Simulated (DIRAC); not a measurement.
# SiTe at PBE0/cc-pVDZ (ECP-SO, core potential, basis special Te:cc-pVDZ-PP)

Wanted: a point of an energy scan of SiTe. 

The calculation is run with DIRAC 26.1 (patched).

## (1) The structure to begin with

The species is SiTe (2 atoms), typed as a singlet with charge 0.

Bond lengths: Si1–Te2 2.326 Å.

## (2) A point of an energy scan at PBE0/cc-pVDZ (ECP-SO, core potential, basis special Te:cc-pVDZ-PP)

Contents of SiTe.mol:

```
INTGRL
SiTe

C   2              A
       14.    1
Si        0.00000000      0.00000000      0.00000000
LARGE BASIS cc-pVDZ
       52.    1
Te        0.00000000      0.00000000      2.32618000
LARGE BASIS cc-pVDZ-PP
ECPLIB ECPDS28MDFSO
FINISH
```

Contents of calc.inp:

```
**DIRAC
.TITLE
 SiTe, ECP-SO
.WAVE FUNCTION
**HAMILTONIAN
.ECP
.DFT
PBE0
**WAVE FUNCTION
.SCF
*END OF INPUT
```

Started as:

```
$ pam --inp=calc.inp --mol=SiTe.mol --noarch --mw=122 --aw=276
```

Standard output:

```text
SCF - CYCLE
                                   -----------

* Convergence on norm of error vector (gradient).
  Desired convergence:1.000D-07
  Allowed convergence:1.000D-06

* ERGVAL - convergence in total energy
* FCKVAL - convergence in maximum change in total Fock matrix
* EVCVAL - convergence in error vector (gradient)
--------------------------------------------------------------------------------------------------------------------------------
           Energy               ERGVAL    FCKVAL    EVCVAL      Conv.acc    CPU          Integrals
--------------------------------------------------------------------------------------------------------------------------------
It.    1    -99.60502645006      0.00D+00  0.00D+00  0.00D+00               0.03791200s   Atom. scrpot
It.    2    -478.3942571554      3.79D+02 -2.43D+01  2.30D+01               0.17300000s   LL
It.    3    -548.9951655888      7.06D+01  1.13D+01  3.31D+00   DIIS   2    0.10100000s   LL
It.    4    -536.9167501097     -1.21D+01 -5.11D+00  1.09D+01   DIIS   3    0.10100000s   LL
[... 13 lines of this table left out ...]
It.   18    -557.4084636626      4.32D-12 -1.20D-07  2.39D-08   DIIS   9    0.10000000s   LL
--------------------------------------------------------------------------------------------------------------------------------
* Convergence after   18 iterations.
      No 2-ints    :    0.03800000s
      LL           :    0.10458824s

                                   TOTAL ENERGY
                                   ------------

   Charge of molecule : 0

   Electronic energy                        :    -633.84431245452447

   Other contributions to the total energy
   Nuclear repulsion energy                 :      76.43584879191809

   Sum of all contributions to the energy
   Total energy                             :    -557.40846366260644

                                   Eigenvalues
                                   -----------

* Block   1 in E1 :  Omega =  1/2
  * Closed shell, f = 1.0000
-66.32101183897728  ( 2)    -6.31257820132789  ( 2)    -5.38522437193406  ( 2)    -4.65877428882711  ( 2)    -4.32260084686990  ( 2)
 -3.71921712265760  ( 2)    -3.71473315678223  ( 2)    -1.64031291847280  ( 2)    -1.59076047326445  ( 2)    -0.64389987469373  ( 2)
 -0.44481813747659  ( 2)    -0.27914883835452  ( 2)    -0.26230202743176  ( 2)
  * Virtual eigenvalues, f = 0.0000
 -0.09990960960651  ( 2)     0.02435921084911  ( 2)     0.19246800043527  ( 2)     0.26470513828780  ( 2)     0.27783259792441  ( 2)
  0.31504610650956  ( 2)     0.33218835812147  ( 2)     0.37800448098975  ( 2)     0.45083095620217  ( 2)     0.59510175709226  ( 2)
  0.60398382823960  ( 2)     0.87476889063218  ( 2)    54.18832134293792  ( 2)

* Block   2 in E1 :  Omega =  3/2
  * Closed shell, f = 1.0000
 -4.32205635295871  ( 2)    -3.71950203092177  ( 2)    -1.63883457460133  ( 2)    -1.58940152892705  ( 2)    -0.25575613805584  ( 2)
  * Virtual eigenvalues, f = 0.0000
 -0.09611885500074  ( 2)     0.26560819157913  ( 2)     0.32246693689377  ( 2)     0.33264240456014  ( 2)     0.40442305088449  ( 2)
  0.42369212449104  ( 2)     0.60509015285794  ( 2)

* Block   3 in E1 :  Omega =  5/2
  * Closed shell, f = 1.0000
 -1.58859400496437  ( 2)
  * Virtual eigenvalues, f = 0.0000
  0.32338122118910  ( 2)     0.42758498107280  ( 2)

* Occupation in fermion symmetry E1
  * Inactive orbitals
      1/2  1/2  1/2  1/2  1/2  3/2  3/2  1/2  1/2  1/2  3/2  1/2  3/2  5/2  1/2  1/2  1/2  1/2
      3/2
  * Virtual orbitals
      1/2  3/2  1/2  1/2  1/2  3/2  1/2  1/2  3/2  5/2  1/2  3/2  1/2  3/2  3/2  5/2  1/2  1/2
      1/2  3/2  1/2  1/2

* Occupation of subblocks
                       E1 :   1/2  3/2  5/2
  closed shells (f=1.0000):   13    5    1
 virtual shells (f=0.0000):   13    7    2
tot.num. of pos.erg shells:   26   12    3

* HOMO - LUMO gap:

    E(LUMO) :    -0.09990961 au (symmetry E1 )
  - E(HOMO) :    -0.25575614 au (symmetry E1 )
  ------------------------------------------
    gap     :     0.15584653 au

 * Closing HDF5 checkpoint file
    - Checkpoint file contains all required data, can be used for restarts
    - Checkpoint file closed

*****************************************************
********** E N D   of   D I R A C  output  **********
*****************************************************

>>>> Total WALL time used in DIRAC: 2s
```

It took 1.9 s on 1 thread of Arm Neoverse V2, shared host; peak memory 0.071 GiB.

## (3) Summary of results

Level: PBE0/cc-pVDZ (ECP-SO, core potential, basis special Te:cc-pVDZ-PP).

```
     quantity          value
 total energy  -557.40846 Eh
  HOMO energy       -6.96 eV
  LUMO energy       -2.72 eV
HOMO–LUMO gap        4.24 eV
```
